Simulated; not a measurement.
# LiHf2O2: a trial structure relaxed

Aim: relax a trial structure of LiHf2O2 and see where it ends.

Program: an electronic-structure code. Level of theory: DFT PBE, scalar-relativistic, plane waves, PAW. These are calculated values, not measurements.

## Step 1: The structure to begin with

It takes space group P4/mmm (No. 123, tetragonal). Conventional cell: a = 3.065 Å, b = 3.065 Å, c = 7.778 Å, α = 90.00°, β = 90.00°, γ = 90.00°. Around Li (site symmetry 4/mmm) lie 4 O at 1.53 Å. Hf (site symmetry 4mm) has 1 Li at 1.89 Å as nearest neighbours. Around O (site symmetry mmm) lie 2 Li at 1.53 Å.

As a file:

```
Li Hf O
1.0
     3.06501    0.00000    0.00000
     0.00000    3.06501    0.00000
     0.00000    0.00000    7.77765
Li Hf O
1 2 2
Direct
  0.00000 0.00000 0.00000
  0.00000 0.00000 0.75685
  0.00000 0.00000 0.24315
  0.00000 0.50000 0.00000
  0.50000 0.00000 0.00000
```

Recipe of the guess: random cell by space group and Wyckoff sites (P4/mmm, No. 123). The dimensions are guesses.

## Step 2: A first look at the guess

The input, input.yaml:

```yaml
crystal:
  lattice:
    - [3.0650124, 0.0, 0.0]
    - [0.0, 3.0650124, 0.0]
    - [0.0, 0.0, 7.77764981]
  atoms:
    - { symbol: Li, position: [0.0, 0.0, 0.0] }
    - { symbol: Hf, position: [0.0, 0.0, 0.75684873] }
    - { symbol: Hf, position: [0.0, 0.0, 0.24315127] }
    - { symbol: O, position: [0.0, 0.5, 0.0] }
    - { symbol: O, position: [0.5, 0.0, 0.0] }
basis:
  ecutwfc: 420
kpoints:
  mp_grid: { grid: [6, 6, 2] }
hamiltonian:
  xc: pbe
scf:
  occupations: { method: gaussian, width: 0.1 }
  lower_state_search: "off"
output:
  forces: true
  stress: true
  eigenvalues: true
```

The run is started by

```sh
$ dft run input.yaml --threads 1 --pin off --max-ram 2560MiB --backend cpu --events-out ev --progress --plain --runs-dir out
```

What it wrote, shortened:

```text
Warning: RAYON_NUM_THREADS=1 ignored (pool sized by the plan → 1); use --threads N
[...]
Pseudopotentials: kind: paw
Pseudopotential: Li, paw, valence charge 3, recommended cutoff 420 eV (normal), Li.paw
Pseudopotential: Hf, paw, valence charge 26, recommended cutoff 420 eV (normal), Hf.paw
Pseudopotential: O, paw, valence charge 6, recommended cutoff 420 eV (normal), O.paw
Functional definition: PBE
[...]
Crystal: 5 atoms, lattice volume = 73.066 Å³
Basis set: ecut = 420 eV, 1425 PW (Γ), exchange–correlation on 48×48×108 points (8 copies of the dense FFT grid, shifted against one another)
Bands: 41, of which v1, the nominal top of the filled ones, is band 34 counted from 1 (33 counted from 0)
Symmetry: 16 space group operations
[...]
SCF converged after 9 iterations
Free energy (F): -32773.448881 eV
[...]
E sigma→0 (E₀):  -32773.440953 eV
Entropy (-TS):   -0.015857 eV (-3.171 meV/atom)
Fermi energy:    13.801944 eV
[...]
--- Forces (eV/Å), atoms counted from 1 ---
  atom   1  Li     0.00000000     0.00000000     0.00000000
  atom   2  Hf    -0.00000000     0.00000000    -3.22017487
  atom   3  Hf    -0.00000000     0.00000000     3.22017487
  atom   4  O      0.00000000     0.00000000     0.00000000
  atom   5  O      0.00000000     0.00000000     0.00000000
[...]
--- Stress (GPa, compression-positive) ---
       30.720851       0.000000       0.000000
        0.000000      30.720851       0.000000
        0.000000       0.000000      12.709582
  P = ⅓ Tr σ = 24.7171 GPa (247.171 kbar)
--- Band table (eV; the first three rows and the last of 20) ---
[...]
```

Wall time 3.7 s (1 thread of Arm Neoverse V2, shared host); peak memory 0.35 GiB.

Read-out: pressure 24.7 GPa, largest force 3.22 eV/Å, gap on this mesh none (metal). A guess like this is first relaxed loosely on the coarse mesh.

## Step 3: Coarse relaxation

input.yaml: that of step 2 with these lines changed.

```diff
@@ -24 +24,6 @@
   eigenvalues: true
+relax:
+  adjacent_minimum: "off"
+  f_tol: 0.04
+  max_steps: 70
+  cell: { stress_tol: 0.4 }
```

The run is started by

```sh
$ dft run input.yaml --threads 1 --pin off --max-ram 2560MiB --backend cpu --events-out ev --progress --plain --runs-dir out
```

What it wrote:

```text
Warning: RAYON_NUM_THREADS=1 ignored (pool sized by the plan → 1); use --threads N
Engine: dft, aarch64-unknown-linux-gnu
[... 5 set-up lines as earlier in the session ...]
  parameter kappa = 0.804
  parameter beta = 0.06672455060314922
  exchange = pbe_x(kappa = kappa, mu = beta*pi^2/3)
  correlation = pbe_c(beta = beta)
Crystal: 5 atoms, lattice volume = 73.066 Å³
Basis set: ecut = 420 eV, 1425 PW (Γ), exchange–correlation on 48×48×108 points (8 copies of the dense FFT grid, shifted against one another)
Bands: 41, of which v1, the nominal top of the filled ones, is band 34 counted from 1 (33 counted from 0)
[... 1 set-up line as earlier in the session ...]
Space group: P4/mmm (ITA 123), of the structure as read, at distance tolerance 4.2e-5 Å
k-points: 20 of 72
Non-local potential: Li, projectors of the file, l = 0: 3, l = 1: 2, l = 2: 1
Non-local potential: Hf, projectors of the file, l = 0: 3, l = 1: 2, l = 2: 2, l = 3: 3
Non-local potential: O, projectors of the file, l = 0: 2, l = 1: 2, l = 2: 1
PAW form: soft (Blöchl's): semilocal exchange-correlation on the pseudo side does not see the compensation charge
PAW one-centre angular grid: Li, 110 points (default); XC on 64 Gauss nodes
PAW one-centre angular grid: Hf, 590 points (default); XC on 64 Gauss nodes
PAW one-centre angular grid: O, 110 points (default); XC on 64 Gauss nodes
Initial density: superposition of atomic densities (neutral atoms: chi_scale 0, normalization atom), corrected by the library's trained network
Initial wavefunctions: pseudopotential atomic-orbital guess
Functional: x = pbe(κ = 0.804, μ = 0.2195149727645171), c = pbe(β = 0.06672455060314922)
SCF iter   1: F=—  HF=-32773.597674 eV  |F-HF|=—  |Δ(HF+E_count)|=         —  Δρ=4.27e-2  dr2=3.10e0  ethr=1.77e-3  ⟨swp⟩=5.2  Hψ=2752  notcnv=0
preconditioner: auto → LDOS  [metal: Δε(μ)=0.031 eV  Ē_g=16.432 eV  σ=0.100 eV  W_gap=0.17  n_scr=26 (ndim 8)  ℏωp=33.9 eV  f_vac=0.039  D(μ)=3.46/eV (n_scr^D=30)  β→1.0]
SCF iter   2: F=—  HF=-32773.434933 eV  |F-HF|=—  |Δ(HF+E_count)|=   1.63e-1  Δρ=1.21e-2  dr2=1.23e-1  ethr=1.77e-3  ⟨swp⟩=2.0  Hψ=1089  notcnv=0  defer=34
SCF iter   3: F=—  HF=-32773.449564 eV  |F-HF|=—  |Δ(HF+E_count)|=   1.46e-2  Δρ=2.84e-3  dr2=5.48e-3  ethr=1.84e-4  ⟨swp⟩=2.1  Hψ=1235  notcnv=0  defer=34
SCF iter   4: F=—  HF=-32773.449465 eV  |F-HF|=—  |Δ(HF+E_count)|=   9.86e-5  Δρ=1.63e-3  dr2=2.57e-3  ethr=8.18e-6  ⟨swp⟩=2.0  Hψ=1499  notcnv=0  defer=34
SCF iter   5: F=—  HF=-32773.448970 eV  |F-HF|=—  |Δ(HF+E_count)|=   4.96e-4  Δρ=4.13e-4  dr2=1.67e-4  ethr=3.84e-6  ⟨swp⟩=2.0  Hψ=1394  notcnv=0  defer=34
SCF iter   6: F=—  HF=-32773.448922 eV  |F-HF|=—  |Δ(HF+E_count)|=   4.80e-5  Δρ=1.92e-4  dr2=7.58e-5  ethr=2.49e-7  ⟨swp⟩=2.0  Hψ=1394  notcnv=0  defer=34
SCF iter   7: F=—  HF=-32773.448880 eV  |F-HF|=—  |Δ(HF+E_count)|=   4.17e-5  Δρ=9.08e-5  dr2=6.14e-6  ethr=1.13e-7  ⟨swp⟩=2.8  Hψ=1437  notcnv=0  defer=34
SCF iter   8: F=—  HF=-32773.448881 eV  |F-HF|=—  |Δ(HF+E_count)|=   1.44e-6  Δρ=4.32e-5  dr2=1.23e-6  ethr=9.17e-9  ⟨swp⟩=2.0  Hψ=999  notcnv=0  defer=34
SCF iter   9: F=-32773.448881 eV  HF=-32773.448881 eV  |F-HF|=1.51e-8  |Δ(HF+E_count)|=   2.08e-8  Δρ=9.06e-6  dr2=4.23e-8  ethr=1.49e-10  ⟨swp⟩=8.4  Hψ=3598  notcnv=0
SCF 1 converged in 9 iterations: F = -32773.448881 eV  dr2 = 4.23e-8
relax step   1: F+E_penalty+E_count = -32773.44888129 eV  Δ(F+E_penalty+E_count) = +0.000e0 eV  max|allowed force component| = 3.220e0 eV/Å  Δτ_max = 0.0000 Å  P = +24.717 GPa  Ω = 73.066 Å³  (9 SCF iters, dr2 threshold 1.00e-7 eV, accepted)
Crystal: 5 atoms, lattice volume = 75.176 Å³
Basis set: ecut = 420 eV, 1481 PW (Γ), exchange–correlation on 48×48×108 points (8 copies of the dense FFT grid, shifted against one another)
Initial density: handed on by an earlier stage of this run
Initial wavefunctions: those handed on with the density
SCF iter   1: F=—  HF=-32775.172898 eV  |F-HF|=—  |Δ(HF+E_count)|=         —  Δρ=4.08e-2  dr2=3.36e0  ethr=3.10e-3  ⟨swp⟩=6.7  Hψ=3040  notcnv=0
preconditioner: auto → Kerker (q_TF=auto, 2.676 Å⁻¹)  [metal: Δε(μ)=0.023 eV  Ē_g=16.302 eV  σ=0.100 eV  W_gap=0.13  n_scr=26 (ndim 8)  ℏωp=33.4 eV  f_vac=0.003  D(μ)=7.80/eV (n_scr^D=94)]
SCF iter   2: F=—  HF=-32774.975463 eV  |F-HF|=—  |Δ(HF+E_count)|=   1.97e-1  Δρ=2.05e-2  dr2=8.75e-1  ethr=3.10e-3  ⟨swp⟩=2.2  Hψ=1089  notcnv=0  defer=29
SCF iter   3: F=—  HF=-32774.925429 eV  |F-HF|=—  |Δ(HF+E_count)|=   5.00e-2  Δρ=8.66e-3  dr2=1.76e-1  ethr=1.31e-3  ⟨swp⟩=3.0  Hψ=1508  notcnv=0  defer=29
SCF iter   4: F=—  HF=-32774.858477 eV  |F-HF|=—  |Δ(HF+E_count)|=   6.70e-2  Δρ=6.01e-3  dr2=9.89e-2  ethr=2.63e-4  ⟨swp⟩=2.0  Hψ=1508  notcnv=0  defer=30
SCF iter   5: F=—  HF=-32774.848392 eV  |F-HF|=—  |Δ(HF+E_count)|=   1.01e-2  Δρ=2.89e-3  dr2=2.69e-2  ethr=1.48e-4  ⟨swp⟩=1.9  Hψ=854  notcnv=0  defer=30
SCF iter   6: F=—  HF=-32774.846255 eV  |F-HF|=—  |Δ(HF+E_count)|=   2.14e-3  Δρ=1.01e-3  dr2=2.98e-3  ethr=4.02e-5  ⟨swp⟩=1.9  Hψ=875  notcnv=0  defer=29
SCF iter   7: F=—  HF=-32774.845960 eV  |F-HF|=—  |Δ(HF+E_count)|=   2.95e-4  Δρ=4.87e-4  dr2=7.31e-4  ethr=4.44e-6  ⟨swp⟩=2.0  Hψ=1187  notcnv=0  defer=29
SCF iter   8: F=—  HF=-32774.845891 eV  |F-HF|=—  |Δ(HF+E_count)|=   6.85e-5  Δρ=1.50e-4  dr2=5.93e-5  ethr=1.09e-6  ⟨swp⟩=2.0  Hψ=858  notcnv=0  defer=29
SCF iter   9: F=—  HF=-32774.845657 eV  |F-HF|=—  |Δ(HF+E_count)|=   2.34e-4  Δρ=4.51e-5  dr2=3.34e-6  ethr=8.85e-8  ⟨swp⟩=2.0  Hψ=1360  notcnv=0  defer=29
SCF iter  10: F=-32774.845657 eV  HF=-32774.845657 eV  |F-HF|=1.01e-7  |Δ(HF+E_count)|=   5.85e-7  Δρ=1.14e-5  dr2=7.50e-8  ethr=7.46e-10  ⟨swp⟩=10.8  Hψ=4638  notcnv=0
the search or the solves at the SCF's close seem to have found levels that the self-consistency loop had missed (the run counts 3). By its estimate they hold under 1e-12 electrons; where the run keeps them, the occupations were computed again with them
SCF 2 converged in 10 iterations: F = -32774.845657 eV  dr2 = 7.50e-8
relax step   2: F+E_penalty+E_count = -32774.84565658 eV  Δ(F+E_penalty+E_count) = -1.397e0 eV  max|allowed force component| = 2.069e0 eV/Å  Δτ_max = 0.1522 Å  P = +10.846 GPa  Ω = 75.176 Å³  energy of the carried Pulay correction = -4.013e-3 eV  (10 SCF iters, dr2 threshold 5.00e-7 eV, accepted)
Crystal: 5 atoms, lattice volume = 74.883 Å³
Basis set: ecut = 420 eV, 1455 PW (Γ), exchange–correlation on 48×48×108 points (8 copies of the dense FFT grid, shifted against one another)
SCF iter   1: F=—  HF=-32776.195386 eV  |F-HF|=—  |Δ(HF+E_count)|=         —  Δρ=6.53e-2  dr2=9.87e0  ethr=3.10e-3  ⟨swp⟩=7.8  Hψ=3715  notcnv=0
preconditioner: auto → Kerker (q_TF=auto, 2.678 Å⁻¹)  [metal: Δε(μ)=0.064 eV  Ē_g=16.185 eV  σ=0.100 eV  W_gap=0.33  n_scr=24 (ndim 8)  ℏωp=33.5 eV  f_vac=0.003  D(μ)=5.41/eV (n_scr^D=56)]
SCF iter   2: F=—  HF=-32775.676237 eV  |F-HF|=—  |Δ(HF+E_count)|=   5.19e-1  Δρ=2.56e-2  dr2=2.08e0  ethr=3.10e-3  ⟨swp⟩=3.0  Hψ=1753  notcnv=0  defer=28
SCF iter   3: F=—  HF=-32775.495805 eV  |F-HF|=—  |Δ(HF+E_count)|=   1.80e-1  Δρ=8.73e-3  dr2=9.61e-2  ethr=3.10e-3  ⟨swp⟩=3.0  Hψ=1131  notcnv=0  defer=28
SCF iter   4: F=—  HF=-32775.485200 eV  |F-HF|=—  |Δ(HF+E_count)|=   1.06e-2  Δρ=3.99e-3  dr2=6.95e-3  ethr=1.43e-4  ⟨swp⟩=3.0  Hψ=1675  notcnv=0  defer=28
SCF iter   5: F=—  HF=-32775.484307 eV  |F-HF|=—  |Δ(HF+E_count)|=   8.93e-4  Δρ=1.25e-3  dr2=1.77e-3  ethr=1.04e-5  ⟨swp⟩=2.1  Hψ=1518  notcnv=0  defer=28
SCF iter   6: F=—  HF=-32775.483385 eV  |F-HF|=—  |Δ(HF+E_count)|=   9.22e-4  Δρ=1.05e-3  dr2=1.02e-3  ethr=2.64e-6  ⟨swp⟩=3.1  Hψ=2085  notcnv=0  defer=28
SCF iter   7: F=—  HF=-32775.483198 eV  |F-HF|=—  |Δ(HF+E_count)|=   1.86e-4  Δρ=4.96e-4  dr2=2.22e-4  ethr=1.52e-6  ⟨swp⟩=3.0  Hψ=1352  notcnv=0  defer=28
SCF iter   8: F=—  HF=-32775.482951 eV  |F-HF|=—  |Δ(HF+E_count)|=   2.47e-4  Δρ=1.25e-4  dr2=1.48e-5  ethr=3.32e-7  ⟨swp⟩=2.0  Hψ=1406  notcnv=0  defer=28
SCF iter   9: F=—  HF=-32775.482949 eV  |F-HF|=—  |Δ(HF+E_count)|=   1.76e-6  Δρ=3.90e-5  dr2=1.58e-6  ethr=2.21e-8  ⟨swp⟩=2.0  Hψ=1400  notcnv=0  defer=28
SCF iter  10: F=-32775.482949 eV  HF=-32775.482949 eV  |F-HF|=7.68e-9  |Δ(HF+E_count)|=   8.41e-8  Δρ=9.56e-6  dr2=7.78e-8  ethr=7.46e-10  ⟨swp⟩=12.1  Hψ=4390  notcnv=0
the search or the solves at the SCF's close seem to have found levels that the self-consistency loop had missed (the run counts 1). By its estimate they hold under 1e-12 electrons; where the run keeps them, the occupations were computed again with them
SCF 3 converged in 10 iterations: F = -32775.482949 eV  dr2 = 7.78e-8
relax step   3: F+E_penalty+E_count = -32775.48294934 eV  Δ(F+E_penalty+E_count) = -6.373e-1 eV  max|allowed force component| = 8.412e-1 eV/Å  Δτ_max = 0.1615 Å  P = +6.175 GPa  Ω = 74.883 Å³  energy of the carried Pulay correction = -3.463e-3 eV  (10 SCF iters, dr2 threshold 5.00e-7 eV, accepted)
[... 14 lines left out ...]
relax step   4: F+E_penalty+E_count = -32775.62336347 eV  Δ(F+E_penalty+E_count) = -1.404e-1 eV  max|allowed force component| = 4.554e-1 eV/Å  Δτ_max = 0.0495 Å  P = -1.990 GPa  Ω = 80.295 Å³  energy of the carried Pulay correction = -1.329e-2 eV  (9 SCF iters, dr2 threshold 5.00e-7 eV, accepted)
[... 14 lines left out ...]
relax step   5: F+E_penalty+E_count = -32775.63629895 eV  Δ(F+E_penalty+E_count) = -1.294e-2 eV  max|allowed force component| = 3.452e-1 eV/Å  Δτ_max = 0.0420 Å  P = +2.051 GPa  Ω = 77.034 Å³  energy of the carried Pulay correction = -7.452e-3 eV  (10 SCF iters, dr2 threshold 5.00e-7 eV, accepted)
[... 13 lines left out ...]
relax step   6: F+E_penalty+E_count = -32775.65872240 eV  Δ(F+E_penalty+E_count) = -2.242e-2 eV  max|allowed force component| = 1.404e-2 eV/Å  Δτ_max = 0.0253 Å  P = -0.161 GPa  Ω = 78.806 Å³  energy of the carried Pulay correction = -1.065e-2 eV  (8 SCF iters, dr2 threshold 5.00e-7 eV, accepted)
[... 13 lines left out ...]
relax step   7: F+E_penalty+E_count = -32775.73539831 eV  Δ(F+E_penalty+E_count) = -7.668e-2 eV  max|allowed force component| = 1.618e-2 eV/Å  Δτ_max = 0.0000 Å  P = +1.121 GPa  Ω = 78.806 Å³  stress off target by 1.54e0 GPa  SCF on the basis re-selected at this cell (its energy is not comparable with the rows above)  (8 SCF iters)
[... 12 lines left out ...]
relax step   8: F+E_penalty+E_count = -32775.73846583 eV  Δ(F+E_penalty+E_count) = -3.068e-3 eV  max|allowed force component| = 6.875e-3 eV/Å  Δτ_max = 0.0012 Å  P = +0.239 GPa  Ω = 79.638 Å³  energy of the carried Pulay correction = -1.861e-3 eV  (6 SCF iters, dr2 threshold 5.00e-7 eV, accepted)
iter 1 solved again at ethr=5.82e-8 eV; its pass at ethr=3.10e-3 eV (dr2=3.90e-5 eV) is discarded
SCF iter   1: F=—  HF=-32775.740630 eV  |F-HF|=—  |Δ(HF+E_count)|=         —  Δρ=1.17e-4  dr2=1.57e-6  ethr=5.82e-8  ⟨swp⟩=3.1  Hψ=4831  notcnv=0
preconditioner: auto → LDOS  [metal: Δε(μ)=0.103 eV  Ē_g=16.113 eV  σ=0.100 eV  W_gap=0.45  n_scr=28 (ndim 8)  ℏωp=32.5 eV  f_vac=0.011  D(μ)=4.04/eV (n_scr^D=38)  β→1.0]
SCF iter   2: F=—  HF=-32775.740451 eV  |F-HF|=—  |Δ(HF+E_count)|=   1.79e-4  Δρ=5.13e-5  dr2=2.57e-6  ethr=2.34e-9  ⟨swp⟩=2.0  Hψ=1467  notcnv=0
SCF iter   3: F=—  HF=-32775.740451 eV  |F-HF|=—  |Δ(HF+E_count)|=   2.88e-7  Δρ=7.16e-6  dr2=2.88e-8  ethr=2.34e-9  ⟨swp⟩=2.0  Hψ=1265  notcnv=0
SCF iter   4: F=—  HF=-32775.740451 eV  |F-HF|=—  |Δ(HF+E_count)|=   1.52e-8  Δρ=5.14e-6  dr2=1.59e-8  ethr=4.30e-11  ⟨swp⟩=2.4  Hψ=1514  notcnv=0
SCF iter   5: F=-32775.740451 eV  HF=-32775.740451 eV  |F-HF|=2.91e-11  |Δ(HF+E_count)|=   2.34e-8  Δρ=1.14e-6  dr2=6.52e-10  ethr=4.78e-12  ⟨swp⟩=3.2  Hψ=3539  notcnv=0
SCF 9 converged in 5 iterations: F = -32775.740451 eV  dr2 = 6.52e-10
relax step   9: F+E_penalty+E_count = -32775.74045089 eV  Δ(F+E_penalty+E_count) = -1.985e-3 eV  max|allowed force component| = 6.579e-3 eV/Å  Δτ_max = 0.0000 Å  P = +0.251 GPa  Ω = 79.638 Å³  stress off target by 3.53e-1 GPa  SCF on the basis re-selected at this cell (its energy is not comparable with the rows above)  (5 SCF iters)
basis re-selected at this cell: Δ(F+E_penalty+E_count) = -1.985e-3 eV, ΔP = +0.012 GPa vs the last step (what re-selecting the basis moved, of the pressure what is left beyond the Pulay correction that the steps carried, after the strain that the cell walked since its last selection, with what the two solves' SCF thresholds leave and, on support functions, any second-order correction that the steps lacked; it is no measure of the basis error at this ecutwfc). This SCF's stress stands 3.53e-1 GPa from its target on what of the cell is left free (relax.cell.stress_tol is 4.00e-1 GPa) and its largest allowed force component is 6.58e-3 eV/Å (relax.f_tol is 4.00e-2 eV/Å): within both
SCF converged after 5 iterations
Free energy (F): -32775.740451 eV
Harris-Foulkes:  -32775.740451 eV  (|F-HF|=2.91e-11)
Internal energy: -32775.720253 eV  (E = F + TS)
E sigma→0 (E₀):  -32775.730352 eV
Entropy (-TS):   -0.020198 eV (-4.040 meV/atom)
Fermi energy:    12.220459 eV
--- Per-component energies (eV) ---
  E_band       = -374.653582
  E_kinetic    = 1211.971764
  E_local      = -12979.209602  (includes V_loc(G=0)·N_el)
  E_nonlocal   = -2425.324325
  E_hartree    = 5888.485646
  E_xc         = -753.933915
  E_vxc        = -728.531691  (∫ρ·V_xc dr)
  E_paw        = -14188.188855  (= ΣΔE_a)
  E_vpaw       = 2769.462253  (= ΣTr[D̂ρ^β])
  E_aug_tail   = 0.004787  (compensation charges beyond the density's cutoff)
  E_ewald      = -9529.525752
  E_smearing   = -0.020198  (= −TS)
  E_closure    = 0.000000  (closes the sum)
  Σ components = -32775.740451   (vs F -32775.740451, Δ=0.00e0)
--- Forces (eV/Å), atoms counted from 1 ---
  atom   1  Li     0.00000000    -0.00000000     0.00000000
  atom   2  Hf     0.00000000     0.00000000    -0.00657860
  atom   3  Hf     0.00000000     0.00000000     0.00657860
  atom   4  O      0.00000000     0.00000000     0.00000000
  atom   5  O      0.00000000     0.00000000     0.00000000
  max |Σ_I F_I| component: 1.42e-29 eV/Å
--- Stress (GPa, compression-positive) ---
        0.353290       0.000000       0.000000
        0.000000       0.353290       0.000000
        0.000000       0.000000       0.045890
  P = ⅓ Tr σ = 0.2508 GPa (2.508 kbar)
--- Band table (eV; the first three rows and the last of 20) ---
  k-point 0: bands = ["-50.7226", "-50.6869", "-32.6930", "-19.4814", "-19.2310", "-19.2310", "-19.1793", "-19.1793", "-19.0938", "-5.9508", "-3.8610", "-0.7015", "-0.7015", "-0.6994", "-0.6994", "-0.6778", "-0.6697", "-0.6696", "-0.6629", "-0.6501", "-0.6501", "-0.6468", "-0.6155", "-0.6155", "-0.6117", "6.4661", "7.1973", "7.1973", "7.8988", "9.2601", "11.3192", "11.5644", "11.7387", "11.9473", "11.9473", "13.6105", "14.6528", "14.6528", "15.7081", "15.7081", "15.7485"]
  k-point 1: bands = ["-50.7199", "-50.6896", "-32.6923", "-19.5690", "-19.2287", "-19.2287", "-19.1817", "-19.1817", "-19.0030", "-5.9396", "-3.8610", "-0.7011", "-0.7011", "-0.6996", "-0.6996", "-0.6806", "-0.6775", "-0.6699", "-0.6561", "-0.6517", "-0.6445", "-0.6445", "-0.6218", "-0.6218", "-0.6011", "5.8417", "7.2309", "7.2309", "9.1433", "9.7654", "9.9542", "11.4096", "11.9613", "11.9613", "12.2285", "12.9621", "13.8525", "13.8525", "15.7845", "16.0314", "16.8666"]
  k-point 2: bands = ["-50.7207", "-50.6851", "-32.6912", "-19.4752", "-19.2828", "-19.2281", "-19.2270", "-19.1755", "-19.0892", "-5.8620", "-4.0725", "-0.7044", "-0.7031", "-0.6982", "-0.6963", "-0.6789", "-0.6703", "-0.6674", "-0.6654", "-0.6499", "-0.6491", "-0.6449", "-0.6193", "-0.6155", "-0.6103", "6.7213", "7.3678", "7.5331", "8.3760", "9.1668", "11.5372", "11.6045", "11.6804", "11.8892", "11.9654", "13.6582", "13.9358", "14.6868", "15.3681", "15.5642", "15.8003"]
  k-point 19: bands = ["-50.7052", "-50.6752", "-32.6785", "-19.5229", "-19.4083", "-19.4083", "-19.3576", "-19.3576", "-18.9637", "-5.1936", "-5.1936", "-0.7024", "-0.7024", "-0.7004", "-0.7004", "-0.6860", "-0.6776", "-0.6575", "-0.6575", "-0.6575", "-0.6514", "-0.6448", "-0.6185", "-0.6185", "-0.5915", "7.3911", "7.5894", "8.3620", "8.3620", "10.8718", "11.3271", "11.7719", "12.3959", "12.3959", "12.5248", "13.0678", "15.1327", "15.1327", "16.8862", "17.2624", "17.5221"]
--- Relaxed structure (7 steps of the walk, 7 accepted, 2 SCFs on fresh bases) ---
  F+E_penalty+E_count = -32775.74045089 eV   max|allowed force component| = 6.579e-3 eV/Å   (the final SCF, on the basis selected at the relaxed cell)
  cell:  # Å, volume = 79.6383 Å³
    - [3.3973243733174256, -9.178008576897282e-34, 0.0]
    - [-9.178008576897282e-34, 3.3973243733174256, 0.0]
    - [0.0, 0.0, 6.899980277579278]
  atoms:
    - { symbol: Li, position: [1.6101714572157325e-35, 2.1599861011430575e-35, 7.1372654448758e-19] }
    - { symbol: Hf, position: [2.984708067034043e-35, 1.9636237283118692e-36, 0.7078625876150219] }
    - { symbol: Hf, position: [5.144694168177099e-35, -1.767261355480683e-35, 0.2921374123849782] }
    - { symbol: O, position: [2.9493628399244288e-34, 0.5000000000000001, 7.1372654448758e-19] }
    - { symbol: O, position: [0.5000000000000001, -2.1599861011430575e-35, 7.1372654448758e-19] }
```

Run time: 40 s. Hardware: 1 thread of Arm Neoverse V2, shared host; peak memory 0.37 GiB.

Step by step:

| step | energy from step 1 (eV/cell) | largest force component (eV/Å) | pressure (GPa) | volume (Å³) |
| --- | --- | --- | --- | --- |
| 1 | 0.0000 | 3.2202 | 24.72 | 73.07 |
| 2 | -1.3968 | 2.0688 | 10.85 | 75.18 |
| 3 | -2.0341 | 0.8412 | 6.17 | 74.88 |
| 4 | -2.1745 | 0.4554 | -1.99 | 80.30 |
| 5 | -2.1874 | 0.3452 | 2.05 | 77.03 |
| 6 | -2.2098 | 0.0140 | -0.16 | 78.81 |
| 7 | -2.2865 | 0.0162 | 1.12 | 78.81 |
| 8 | -2.2896 | 0.0069 | 0.24 | 79.64 |
| 9 | -2.2916 | 0.0066 | 0.25 | 79.64 |

Step 1 is the start. Steps 7, 9 each repeat the geometry before them on a plane-wave basis chosen anew, so the energy can jump there without any move.

|  | before | after | change |
| --- | --- | --- | --- |
| a (Å) | 3.065 | 3.397 | +10.8 % |
| b (Å) | 3.065 | 3.397 | +10.8 % |
| c (Å) | 7.778 | 6.900 | -11.3 % |
| volume (Å³/atom) | 14.61 | 15.93 | +9.0 % |
| shortest distance (Å) | 1.533 | 1.699 | +10.8 % |
| space group (0.01 Å) | P4/mmm | P4/mmm | same |

Forces and stress were held to the start's 16 operations: a distortion of lower symmetry was not tested.

(Continued in part 2 of 3.)
